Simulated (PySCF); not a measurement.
# C₅H₆O₂: runs on many settings

Aim: see how C₅H₆O₂ (`C=CC(=C)OC=O`) answers to the choice of functional, basis, grid and SCF options, and what happens with inputs that are wrong on purpose.

Programs: PySCF 2.14.0, with density-fitted response routines of our own. Each step states its level of theory. These are calculated values for one molecule, in the gas phase or a continuum, unless marked as measured. Atoms are numbered from 0 throughout.

## (1) Starting geometry

13 atoms, charge 0, multiplicity 1; geometry from: GFN2-xTB.

Bonds of the start (Å): C0–C1 1.33, C1–C2 1.46, C2–C3 1.33, C2–O4 1.40, O4–C5 1.32, C5–O6 1.19, C0–H7 1.08, C0–H8 1.08, C1–H9 1.08, C3–H10 1.07, C3–H11 1.07, C5–H12 1.11.

## (2) NMR shieldings: mPW1PW91/cc-pVDZ

The job: settings as JSON, then the geometry in Å.

```
{"job": {"kind": "nmr", "xc": "mPW1PW91", "basis": "cc-pVDZ", "pop": true, "gauge": [0, 0, 0], "scf": {"max_cycle": 94}}, "charge": 0, "multiplicity": 1}
C      0.177699    -0.940988    -2.010328
C     -0.700571    -0.666717    -1.053630
C     -0.410005     0.129747     0.132111
C     -1.309470     0.391152     1.078098
O      0.895614     0.629272     0.152804
C      1.565988     0.816706     1.277129
O      1.220292     0.597424     2.398151
H     -0.089792    -1.536251    -2.865757
H      1.190094    -0.576907    -1.968268
H     -1.715037    -1.034631    -1.108336
H     -1.085007     0.982137     1.946265
H     -2.304826    -0.005934     0.998438
H      2.560632     1.215476     1.005595
```

Method: common gauge origin mPW1PW91/cc-pVDZ NMR shielding, non-relativistic, gas phase.

Command:

```sh
> OMP_NUM_THREADS=1 python probes_run.py task.json out
```

One launch serves the whole session: the jobs run in the order shown.

The program printed:

```text
final grid: 110688 points
cycle   1  E = -344.3196920256  dE =  1.250e+00  |g| = 8.791e-01  |ddm| = 7.023e+00
cycle   2  E = -343.9438272993  dE =  3.759e-01  |g| = 1.637e+00  |ddm| = 2.877e+00
cycle   3  E = -344.4593693814  dE = -5.155e-01  |g| = 2.857e-01  |ddm| = 1.917e+00
cycle   4  E = -344.4746362445  dE = -1.527e-02  |g| = 8.657e-02  |ddm| = 4.141e-01
cycle   5  E = -344.4758606456  dE = -1.224e-03  |g| = 2.587e-02  |ddm| = 1.173e-01
cycle   6  E = -344.4760051339  dE = -1.445e-04  |g| = 8.348e-03  |ddm| = 4.779e-02
cycle   7  E = -344.4760228103  dE = -1.768e-05  |g| = 2.561e-03  |ddm| = 1.495e-02
cycle   8  E = -344.4760244396  dE = -1.629e-06  |g| = 5.187e-04  |ddm| = 4.133e-03
cycle   9  E = -344.4760244961  dE = -5.644e-08  |g| = 1.857e-04  |ddm| = 9.649e-04
cycle  10  E = -344.4760245040  dE = -7.897e-09  |g| = 6.575e-05  |ddm| = 3.530e-04
cycle  11  E = -344.4760245048  dE = -8.441e-10  |g| = 3.393e-05  |ddm| = 1.321e-04
cycle  12  E = -344.4760245051  dE = -2.674e-10  |g| = 5.732e-06  |ddm| = 5.012e-05
converged SCF energy = -344.4760245051

GIAO shielding tensors (ppm)
atom      isotropic    diamagn.    paramagn.     s11        s22        s33       span
  0 C       92.488     318.201    -225.713    -18.015     94.571    200.907    218.922
  1 C      107.396     402.299    -294.902     12.397    103.281    206.511    194.113
  2 C      111.327     483.344    -372.017      2.742    133.955    197.283    194.541
  3 C      108.826     349.562    -240.736      7.076    124.773    194.630    187.555
  4 O      167.908     570.797    -402.889     33.970    165.243    304.510    270.540
  5 C       59.838     376.817    -316.979    -21.445     88.855    112.104    133.549
  6 O     -110.290     397.718    -508.009   -357.259   -255.593    281.980    639.238
  7 H       -5.254     -71.894      66.640    -33.707    -15.468     33.413     67.120
  8 H       39.382      74.341     -34.959     -1.494     41.336     78.305     79.799
  9 H       26.140      25.583       0.557     -0.070     24.565     53.926     53.997
 10 H       26.437      29.946      -3.509     -9.047     21.487     66.872     75.920
 11 H       19.860       7.918      11.942     -8.879     15.676     52.783     61.663
 12 H        7.008     -32.543      39.551    -37.288     -1.731     60.043     97.330
```

It took 11 s on 1 thread of Arm Neoverse V1, shared host; peak memory 0.58 GiB.

A normal end doesn't make this result sound: a common gauge origin replaces GIAOs, so the shieldings depend on where the origin lies.

## (3) J couplings: PBE0/pcJ-1

The job, as its differences from that of step 2:

```diff
@@ -1,2 +1,2 @@
-{"job": {"kind": "nmr", "xc": "mPW1PW91", "basis": "cc-pVDZ", "pop": true, "gauge": [0, 0, 0], "scf": {"max_cycle": 94}}, "charge": 0, "multiplicity": 1}
+{"job": {"kind": "j", "xc": "PBE0", "basis": "pcJ-1", "scf": {"level_shift": 0.2, "guess": "atom"}}, "charge": 0, "multiplicity": 1}
 C      0.177699    -0.940988    -2.010328
```

With the program's defaults for keys left out, this is: PBE0/pcJ-1 indirect spin-spin coupling, non-relativistic, gas phase.

The program printed:

```text
final grid: 110688 points
cycle   1  E = -343.9302446157  dE =  1.927e+00  |g| = 1.069e+00  |ddm| = 3.181e+00
cycle   2  E = -343.9469029701  dE = -1.666e-02  |g| = 1.121e+00  |ddm| = 1.231e+00
cycle   3  E = -344.1477324177  dE = -2.008e-01  |g| = 1.992e-01  |ddm| = 5.115e-01
cycle   4  E = -344.1565319736  dE = -8.800e-03  |g| = 4.124e-02  |ddm| = 1.458e-01
cycle   5  E = -344.1568052610  dE = -2.733e-04  |g| = 1.954e-02  |ddm| = 4.456e-02
cycle   6  E = -344.1568723924  dE = -6.713e-05  |g| = 4.224e-03  |ddm| = 1.418e-02
cycle   7  E = -344.1568756703  dE = -3.278e-06  |g| = 1.582e-03  |ddm| = 3.645e-03
cycle   8  E = -344.1568762122  dE = -5.420e-07  |g| = 3.801e-04  |ddm| = 1.316e-03
cycle   9  E = -344.1568762563  dE = -4.404e-08  |g| = 1.116e-04  |ddm| = 5.078e-04
cycle  10  E = -344.1568762624  dE = -6.134e-09  |g| = 4.238e-05  |ddm| = 1.934e-04
cycle  11  E = -344.1568762636  dE = -1.174e-09  |g| = 1.523e-05  |ddm| = 8.713e-05
cycle  12  E = -344.1568762638  dE = -2.600e-10  |g| = 7.493e-06  |ddm| = 4.172e-05
level shift removed, Fock matrix diagonalised once more
converged SCF energy = -344.1568762638

Indirect spin-spin couplings (Hz)
  i      j    bonds     total        FC       PSO       DSO        SD
  0 C    1 C    1     75.554    84.828    -9.439     0.165         -
  0 C    2 C    2     -4.350    -4.442     0.106    -0.014         -
  0 C    3 C    3      5.497     4.869     0.724    -0.096         -
  0 C    4 O    3     -2.595    -2.653     0.083    -0.025         -
  0 C    5 C    4     -0.374    -0.350     0.024    -0.048         -
  0 C    7 H    1    158.607   157.769     0.266     0.572         -
  0 C    8 H    1    157.689   156.910     0.121     0.658         -
  0 C    9 H    2     -2.640    -0.937    -1.173    -0.530         -
  0 C   10 H    4      0.392     0.333     0.439    -0.380         -
  0 C   11 H    4     -0.798    -0.904     0.405    -0.299         -
  1 C    2 C    1     68.124    70.687    -2.856     0.292         -
  1 C    3 C    2      4.249     4.216     0.057    -0.024         -
  1 C    4 O    2     -9.417    -9.674     0.277    -0.019         -
  1 C    5 C    3      2.601     2.532     0.145    -0.076         -
  1 C    7 H    2     -1.494     0.261    -1.262    -0.493         -
  1 C    8 H    2     -5.103    -3.247    -1.410    -0.446         -
  1 C    9 H    1    157.884   156.845     0.143     0.896         -
  1 C   10 H    3     11.050    11.116     0.392    -0.458         -
  1 C   11 H    3      6.751     6.823    -0.142     0.070         -
  1 C   12 H    4      0.684     0.729     0.280    -0.325         -
  2 C    3 C    1     86.696    95.351    -8.901     0.247         -
  2 C    4 O    1     25.850    24.082     1.937    -0.169         -
  2 C    5 C    2     -4.598    -4.353    -0.216    -0.028         -
  2 C    6 O    3     -0.399    -0.579     0.177     0.004         -
  2 C    7 H    3     13.434    13.488     0.362    -0.416         -
  2 C    8 H    3      9.755     9.822    -0.110     0.043         -
  2 C    9 H    2     10.413    10.917    -0.447    -0.057         -
  2 C   10 H    2     -8.250    -6.698    -1.255    -0.298         -
  2 C   11 H    2      4.519     6.257    -1.460    -0.278         -
  2 C   12 H    3      8.667     8.790     0.447    -0.571         -
  3 C    4 O    2      2.520     1.061     1.438     0.020         -
  3 C    5 C    3      1.731     1.932    -0.190    -0.012         -
  3 C    6 O    4     -2.086    -1.713    -0.356    -0.017         -
  3 C    7 H    4     -1.477    -1.598     0.466    -0.345         -
  3 C    8 H    4     -1.963    -2.054     0.435    -0.345         -
  3 C    9 H    3      3.077     3.286    -0.237     0.028         -
  3 C   10 H    1    164.750   163.903     0.093     0.754         -
  3 C   11 H    1    159.098   158.122     0.286     0.691         -
  4 O    5 C    1     38.307    31.818     6.653    -0.164         -
  4 O    7 H    4     -0.252    -0.247    -0.156     0.151         -
  4 O    9 H    3     -6.312    -6.448    -0.103     0.239         -
  4 O   10 H    3     -0.784    -0.960     0.154     0.021         -
  4 O   11 H    3     -2.689    -3.101     0.135     0.277         -
  4 O   12 H    2    -47.321   -48.011     0.633     0.058         -
  5 C    6 O    1     29.976    16.608    13.454    -0.086         -
  5 C    7 H    5      0.170     0.190     0.265    -0.284         -
  5 C    8 H    5      0.212     0.194     0.038    -0.021         -
  5 C    9 H    4      0.637     0.669     0.345    -0.378         -
  5 C   10 H    4     -0.948    -0.754    -0.320     0.127         -
  5 C   11 H    4     -0.959    -0.822     0.267    -0.404         -
  5 C   12 H    1    219.955   219.504    -0.834     1.286         -
  6 O   10 H    5     -0.400    -0.547     0.400    -0.253         -
  6 O   11 H    5     -0.300    -0.277    -0.162     0.139         -
  6 O   12 H    2     -8.480   -10.089     1.195     0.415         -
  7 H    8 H    2     -2.354    -2.600     3.726    -3.481         -
  7 H    9 H    3     12.065    12.493     0.245    -0.674         -
  7 H   10 H    5      2.134     2.216     1.297    -1.379         -
  7 H   11 H    5      1.488     1.552     0.841    -0.905         -
  7 H   12 H    6     -0.200    -0.128     0.865    -0.937         -
  8 H    9 H    3     17.875    18.401     2.709    -3.236         -
  8 H   10 H    5      1.320     1.431     1.125    -1.235         -
  8 H   11 H    5      1.199     1.305     1.229    -1.336         -
  9 H   10 H    4     -0.538    -0.410     1.488    -1.616         -
  9 H   11 H    4     -0.723    -0.760    -1.555     1.591         -
  9 H   12 H    5      0.744     0.839     1.422    -1.517         -
 10 H   11 H    2     -5.976    -6.286     3.591    -3.282         -
 10 H   12 H    5      0.883     1.035     1.269    -1.421         -
 11 H   12 H    5      1.266     1.427     1.649    -1.810         -
```

Wall time 42 s (1 thread of Arm Neoverse V1, shared host); peak memory 0.96 GiB.

Beyond four bonds or across contacts, the largest of 1 Hz or more: H7–H10 2.1 Hz, H7–H11 1.5 Hz, H8–H10 1.3 Hz, H11–H12 1.3 Hz.

A choice of the couplings up to four bonds, sorted by the number of bonds; isotopes 13C, 1H, 17O:

```
   pair  bonds  J (Hz)  Fermi contact (Hz)  dihedral (°)
 C5–H12      1   220.0               219.5             –
 C3–H10      1   164.8               163.9             –
 C3–H11      1   159.1               158.1             –
  C0–H7      1   158.6               157.8             –
  C1–H9      1   157.9               156.8             –
  C0–H8      1   157.7               156.9             –
  C2–C3      1    86.7                95.4             –
  C0–C1      1    75.6                84.8             –
  C1–C2      1    68.1                70.7             –
 O4–H12      2   -47.3               -48.0             –
  C2–H9      2    10.4                10.9             –
  C1–O4      2    -9.4                -9.7             –
 O6–H12      2    -8.5               -10.1             –
 C2–H10      2    -8.2                -6.7             –
H10–H11      2    -6.0                -6.3             –
  C1–H8      2    -5.1                -3.2             –
  C2–C5      2    -4.6                -4.4             –
 C2–H11      2     4.5                 6.3             –
  H8–H9      3    17.9                18.4           180
  C2–H7      3    13.4                13.5           180
  H7–H9      3    12.1                12.5             0
 C1–H10      3    11.1                11.1          -180
  C2–H8      3     9.8                 9.8             0
 C2–H12      3     8.7                 8.8          -180
 C1–H11      3     6.8                 6.8             1
  O4–H9      3    -6.3                -6.4          -178
  C0–C3      3     5.5                 4.9           180
  C3–O6      4    -2.1                -1.7             –
  C3–H8      4    -2.0                -2.1             –
  C3–H7      4    -1.5                -1.6             –
```

The spin-dipole term was not solved, so all couplings lack that part.

The response was solved for the nuclei of C, H alone, so couplings that need other nuclei can be missing.

Quadrupole couplings from the field gradients of the same density:

```
atom  isotope  eQq/h (MHz)     η
  O4      17O       -9.899  0.21
  O6      17O        9.770  0.30
```

## (4) Excited states and response: PBE0/cc-pVDZ in chloroform

The job, as its differences from that of step 3:

```diff
@@ -1,2 +1,2 @@
-{"job": {"kind": "j", "xc": "PBE0", "basis": "pcJ-1", "scf": {"level_shift": 0.2, "guess": "atom"}}, "charge": 0, "multiplicity": 1}
+{"job": {"kind": "uv", "xc": "PBE0", "basis": "cc-pVDZ", "solvent": "chloroform", "nstates": 12, "ntriplets": 0, "tda": false}, "charge": 0, "multiplicity": 1}
 C      0.177699    -0.940988    -2.010328
```

Level: TDDFT PBE0/cc-pVDZ, vertical, IEF-PCM chloroform (non-equilibrium linear response), core orbitals frozen in the response.

The program printed:

```text
coarse grid: 11328 points
cycle   1  E = -344.0269989458  dE =  1.234e+00  |g| = 8.434e-01  |ddm| = 6.993e+00
cycle   2  E = -343.7532067218  dE =  2.738e-01  |g| = 1.459e+00  |ddm| = 2.681e+00
cycle   3  E = -344.1586331691  dE = -4.054e-01  |g| = 2.285e-01  |ddm| = 1.723e+00
cycle   4  E = -344.1682702541  dE = -9.637e-03  |g| = 6.978e-02  |ddm| = 3.380e-01
cycle   5  E = -344.1690647130  dE = -7.945e-04  |g| = 1.920e-02  |ddm| = 9.396e-02
cycle   6  E = -344.1691466737  dE = -8.196e-05  |g| = 4.988e-03  |ddm| = 3.590e-02
cycle   7  E = -344.1691520953  dE = -5.422e-06  |g| = 1.885e-03  |ddm| = 9.387e-03
final grid: 110688 points
cycle   8  E = -344.1764886605  dE = -1.648e-05  |g| = 1.046e-02  |ddm| = 5.815e-02
cycle   9  E = -344.1764642741  dE =  2.439e-05  |g| = 1.550e-02  |ddm| = 3.410e-02
cycle  10  E = -344.1765113831  dE = -4.711e-05  |g| = 1.702e-03  |ddm| = 1.967e-02
cycle  11  E = -344.1765119913  dE = -6.082e-07  |g| = 4.037e-04  |ddm| = 2.640e-03
cycle  12  E = -344.1765120204  dE = -2.910e-08  |g| = 9.549e-05  |ddm| = 5.766e-04
cycle  13  E = -344.1765120221  dE = -1.671e-09  |g| = 3.962e-05  |ddm| = 1.686e-04
cycle  14  E = -344.1765120224  dE = -3.730e-10  |g| = 9.155e-06  |ddm| = 6.830e-05
converged SCF energy = -344.1765120224

Static polarisability (au): isotropic 73.108, principal 32.709 73.314 113.302

Singlet excitations
state   eV       nm        f      main configurations
  1   5.4475    227.6   0.22341   H->L 0.59, H-1->L 0.18, H-1->L+1 0.11
  2   5.7879    214.2   0.21950   H-1->L 0.36, H->L 0.32, H-1->L+1 0.31
  3   6.1104    202.9   0.18412   H->L+1 0.85
  4   6.6061    187.7   0.04971   H-1->L+1 0.54, H-1->L 0.38
  5   6.7975    182.4   0.13011   H-2->L 0.89
  6   7.7290    160.4   0.00104   H-4->L 0.65, H->L+2 0.20
  7   7.7542    159.9   0.00316   H-3->L 0.54, H->L+2 0.35
  8   7.8156    158.6   0.00240   H->L+2 0.32, H-4->L 0.27, H-3->L 0.21
  9   7.9676    155.6   0.07912   H-2->L+1 0.66, H->L+3 0.28
 10   8.3944    147.7   0.00558   H-5->L 0.58, H->L+3 0.15, H-2->L+1 0.14
 11   8.5388    145.2   0.00308   H-6->L 0.70, H->L+3 0.12
 12   8.6652    143.1   0.01181   H->L+4 0.76, H->L+5 0.16
```

It took 18 s on 1 thread of Arm Neoverse V1, shared host; peak memory 0.69 GiB.

The orbitals next to the gap, with their largest atomic shares:

```
orbital      eV                       atoms
 HOMO−3  -10.09   O4 26 %, O6 26 %, C2 16 %
 HOMO−2   -8.72   C1 27 %, O4 23 %, C0 17 %
 HOMO−1   -8.20   O6 67 %, C5 12 %, H12 7 %
   HOMO   -6.84   C3 35 %, C0 27 %, C2 16 %
   LUMO   -0.89   C3 30 %, C0 26 %, C2 15 %
 LUMO+1    0.28    C5 48 %, O6 22 %, C0 8 %
 LUMO+2    2.35  H9 28 %, H11 15 %, C2 12 %
```

With each of the 12 states as a Gaussian band of 0.4 eV half-width at 1/e, the curve within the window shown has maxima at 215 nm (ε 17,000), 155 nm (ε 3,500) L/(mol cm). Beyond the last state computed it falls off for lack of states. The curve at chosen wavelengths:

| nm | ε (L/mol/cm) |
| --- | --- |
| 138 | 348 |
| 143 | 915 |
| 147 | 1590 |
| 152 | 3053 |
| 157 | 3374 |
| 161 | 2262 |
| 166 | 1140 |
| 171 | 1895 |
| 175 | 3853 |
| 180 | 6538 |
| 185 | 7793 |
| 189 | 8035 |
| 194 | 8988 |
| 199 | 11327 |
| 204 | 14133 |
| 208 | 15922 |
| 213 | 17119 |
| 218 | 17068 |
| 222 | 16145 |
| 227 | 13993 |
| 232 | 11063 |
| 236 | 8535 |
| 241 | 5633 |
| 246 | 3367 |
| 250 | 2085 |
| 255 | 1059 |

Ground-state properties from the same run:

```
           property  computed
  dipole moment (D)      2.08
polarisability (Å³)     10.83
 HOMO–LUMO gap (eV)      5.95
      −ε(HOMO) (eV)      6.84
```

## (5) Spin-spin couplings: B3LPY/pcseg-1

The job, as its differences from that of step 4:

```diff
@@ -1,2 +1,2 @@
-{"job": {"kind": "uv", "xc": "PBE0", "basis": "cc-pVDZ", "solvent": "chloroform", "nstates": 12, "ntriplets": 0, "tda": false}, "charge": 0, "multiplicity": 1}
+{"job": {"kind": "j", "xc": "B3LPY", "basis": "pcseg-1", "scf": {"diis": false, "max_cycle": 67}}, "charge": 0, "multiplicity": 1}
 C      0.177699    -0.940988    -2.010328
```

With the program's defaults for keys left out, this is: B3LPY/pcseg-1.

The program printed:

```text
KeyError: "LibXCFunctional: name 'B3LPY' not found."
```

It took 0.18 s on 1 thread of Arm Neoverse V1, shared host.

Why it failed: No functional is called B3LPY: the name is misspelt. Cure: type the name correctly.

(Part 1 of 2 ends here.)
